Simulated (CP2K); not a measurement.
# MNDOD run of CH5NSSi (SMILES NC([SiH3])=S)

Aim: the vertical ionisation energy of CH5NSSi at MNDOD, from 2 runs. 

The calculation is run with CP2K 2026.2.

## (1) The molecule

CH5NSSi has 9 atoms, charge 0, and is taken as a singlet. As SMILES, `NC([SiH3])=S`. The coordinates come from a GFN2-xTB relaxation. This is one conformer, not always the lowest.

Bond lengths: N1–C2 1.338 Å, C2–Si3 1.903 Å, C2–S4 1.644 Å, N1–H5 1.010 Å, N1–H6 1.006 Å, Si3–H7 1.458 Å, Si3–H8 1.458 Å, Si3–H9 1.469 Å. Some angles: N1–C2–Si3 121.0°, N1–C2–S4 120.4°, Si3–C2–S4 118.6°, C2–N1–H5 119.4°, C2–N1–H6 121.6°, C2–Si3–H7 107.5°, C2–Si3–H8 107.5°, C2–Si3–H9 106.7°, H5–N1–H6 119.0°, H7–Si3–H8 112.6°.

## (2) The energy at MNDOD

molecule.xyz

```xyz
9

N     -0.239560     1.386420    -0.626020
C     -0.002820     0.070710    -0.688630
Si     0.162720    -0.971390     0.894750
S      0.148630    -0.679000    -2.144170
H     -0.325600     1.916260    -1.481360
H     -0.338730     1.863020     0.254210
H      1.494230    -1.564880     0.891490
H     -0.897390    -1.971990     0.873310
H     -0.001470    -0.049130     2.026410
```

qs.inp

```
&GLOBAL
    PROJECT qs
    RUN_TYPE ENERGY
    PRINT_LEVEL MEDIUM
&END GLOBAL

&FORCE_EVAL
    METHOD QS
    &DFT
        CHARGE 0
        MULTIPLICITY 1
        # Quickstep
        &QS
            METHOD MNDOD
            EPS_DEFAULT 1.0E-10
            &SE
                &COULOMB
                    CUTOFF [angstrom] 50
                    RC_RANGE [angstrom] 0
                &END COULOMB
                &EXCHANGE
                    CUTOFF [angstrom] 50
                    RC_RANGE [angstrom] 0
                &END EXCHANGE
            &END SE
        &END QS
        # isolated system
        &POISSON
            PERIODIC NONE
            POISSON_SOLVER ANALYTIC
        &END POISSON
        &SCF
            SCF_GUESS ATOMIC
            EPS_SCF 1.0E-06
            MAX_SCF 30
            &OT ON
                MINIMIZER CG
                PRECONDITIONER FULL_ALL
            &END OT
            &OUTER_SCF
                EPS_SCF 1.0E-06
                MAX_SCF 5
            &END OUTER_SCF
        &END SCF
        &PRINT
            &MOMENTS
                PERIODIC F
                REFERENCE COM
                MAX_MOMENT 1
            &END MOMENTS
            &MO_CUBES
                NLUMO 3
                NHOMO -1
                WRITE_CUBE F
            &END MO_CUBES
            &HIRSHFELD OFF
            &END HIRSHFELD
        &END PRINT
    &END DFT
    # atoms, cell and kinds
    &SUBSYS
        &CELL
            ABC [angstrom] 10.4 11.9 12.2
            PERIODIC NONE
        &END CELL
        &TOPOLOGY
            COORD_FILE_NAME molecule.xyz
            COORD_FILE_FORMAT XYZ
            &CENTER_COORDINATES
            &END CENTER_COORDINATES
        &END TOPOLOGY
    &END SUBSYS
&END FORCE_EVAL
```

Launch:

```
$ OMP_NUM_THREADS=1 cp2k.psmp -i qs.inp -o qs.out
```

What it wrote:

```text
CP2K| version string:                                       CP2K version 2026.2
[...]
 GLOBAL| Method name                                                        CP2K
[...]
 GLOBAL| Run type                                                         ENERGY
[...]
                             - Atoms:                                          9
[...]
                             - Spherical basis functions:                     31
[...]
 Number of electrons:                                                         24
[...]
     1 OT CG       0.15E+00    0.0     0.24794361       -20.7703626708 -2.08E+01
[...]
    10 OT CG       0.37E+00    0.0     0.00000076       -24.9815117674 -6.16E-10
  *** SCF run converged in    10 steps ***
  Core-core repulsion energy [eV]:                           1389.69679569080836
  Core Hamiltonian energy [eV]:                             -1069.95041680576196
  Two-electron integral energy [eV]:                        -1999.05576980896831
  Electronic energy [eV]:                                   -2069.47830171024589
  Total energy [eV]:                                         -679.78150601943776
  Atomic reference energy [eV]:                               681.27574280698730
  Heat of formation [kcal/mol]:                                34.45792164156462
[...]
 SE_DIPOLE| Moment [Debye]          0.54347929      -2.78513769      -2.61861709
 SE_DIPOLE| Derivative [a.u.]       0.00000000       0.00000000       0.00000000
 *** WARNING in qs_scf_post_se.F:140 :: Printing of MO cube files not ***
 *** implemented for Semi-Empirical method.                           ***
 ENERGY| Total FORCE_EVAL ( QS ) energy [hartree]            -24.981511767386706
[...]
```

Wall time 1.4 s (1 thread of Intel Xeon Platinum 8488C (Sapphire Rapids), shared host); peak memory 0.19 GiB.

## (3) The doublet cation, same level

molecule.xyz is that of step 2.

gas.inp

```
&GLOBAL
  PROJECT gas
  RUN_TYPE ENERGY
  PRINT_LEVEL MEDIUM
&END GLOBAL
&FORCE_EVAL
  METHOD Quickstep
  &DFT
    CHARGE 1
    MULTIPLICITY 2
    UNRESTRICTED_KOHN_SHAM T
    &QS
      METHOD MNDOD
      EPS_DEFAULT 1.0E-10
      &SE
        &COULOMB
          CUTOFF [angstrom] 50
          RC_RANGE [angstrom] 0
        &END COULOMB
        &EXCHANGE
          CUTOFF [angstrom] 50
          RC_RANGE [angstrom] 0
        &END EXCHANGE
      &END SE
    &END QS
    # no periodic images
    &POISSON
      PERIODIC NONE
      POISSON_SOLVER ANALYTIC
    &END POISSON
    &SCF
      SCF_GUESS ATOMIC
      EPS_SCF 1.0E-06
      MAX_SCF 150
      ADDED_MOS 8
      &DIAGONALIZATION
        ALGORITHM STANDARD
      &END DIAGONALIZATION
      &MIXING
        METHOD DIRECT_P_MIXING
        ALPHA 0.4
      &END MIXING
    &END SCF
    &PRINT
      &MOMENTS
        PERIODIC F
        REFERENCE COM
        MAX_MOMENT 1
      &END MOMENTS
      &MO ON
        ENERGIES T
        OCCUPATION_NUMBERS T
        NDIGITS 6
        &EACH
          QS_SCF 0
        &END EACH
        ADD_LAST NUMERIC
      &END MO
      &HIRSHFELD OFF
      &END HIRSHFELD
    &END PRINT
  &END DFT
  &SUBSYS
    &CELL
      ABC 10.4 11.9 12.2
      PERIODIC NONE
    &END CELL
    &TOPOLOGY
      COORD_FILE_NAME molecule.xyz
      COORD_FILE_FORMAT XYZ
      &CENTER_COORDINATES
      &END CENTER_COORDINATES
    &END TOPOLOGY
  &END SUBSYS
&END FORCE_EVAL
```

Launch:

```
$ OMP_NUM_THREADS=1 cp2k.psmp gas.inp > gas.out
```

What it wrote:

```text
CP2K| version string:                                       CP2K version 2026.2
[...]
 GLOBAL| Method name                                                        CP2K
[...]
 GLOBAL| Run type                                                         ENERGY
[...]
                             - Atoms:                                          9
[...]
                             - Spherical basis functions:                     31
[...]
 Number of electrons:                                                         12
[...]
     1 P_Mix/Diag. 0.40E+00    0.0     0.38835672       -18.9920490937 -1.90E+01
[...]
    31 DIIS/Diag.  0.12E-06    0.0     0.00000065       -24.6839907326 -1.73E-12
  *** SCF run converged in    31 steps ***
  Core-core repulsion energy [eV]:                           1389.69679569080836
  Core Hamiltonian energy [eV]:                             -1027.52399283559407
  Two-electron integral energy [eV]:                        -2067.71669958228995
  Electronic energy [eV]:                                   -2061.38234262673905
  Total energy [eV]:                                         -671.68554693593080
  Atomic reference energy [eV]:                               681.27574280698730
  Heat of formation [kcal/mol]:                               221.15518812386378
[...]
 SE_DIPOLE| Moment [Debye]          0.45005622      -2.59189704       2.14984462
 SE_DIPOLE| Derivative [a.u.]       0.00000000       0.00000000       0.00000000
 ENERGY| Total FORCE_EVAL ( QS ) energy [hartree]            -24.683990732580668
[...]
```

It took 1.1 s on 1 thread of Intel Xeon Platinum 8488C (Sapphire Rapids), shared host; peak memory 0.19 GiB.

## (4) Summary of results

Level: MNDOD.

| quantity | value |
| --- | --- |
| singlet CH5NSSi: total energy | -24.98151 Eh |
| singlet CH5NSSi: dipole moment | 3.86 D |
| singlet CH5NSSi: heat of formation | 34.5 kcal/mol |
| doublet cation: total energy | -24.68399 Eh |
| doublet cation: HOMO energy (highest over α and β) | -15.11 eV |
| doublet cation: LUMO energy (lowest over α and β) | -7.67 eV |
| doublet cation: heat of formation | 221.2 kcal/mol |
| vertical ionisation energy (to the doublet cation) | 8.096 eV |

In words: Removing an electron at fixed nuclei costs 8.10 eV (781 kJ/mol).
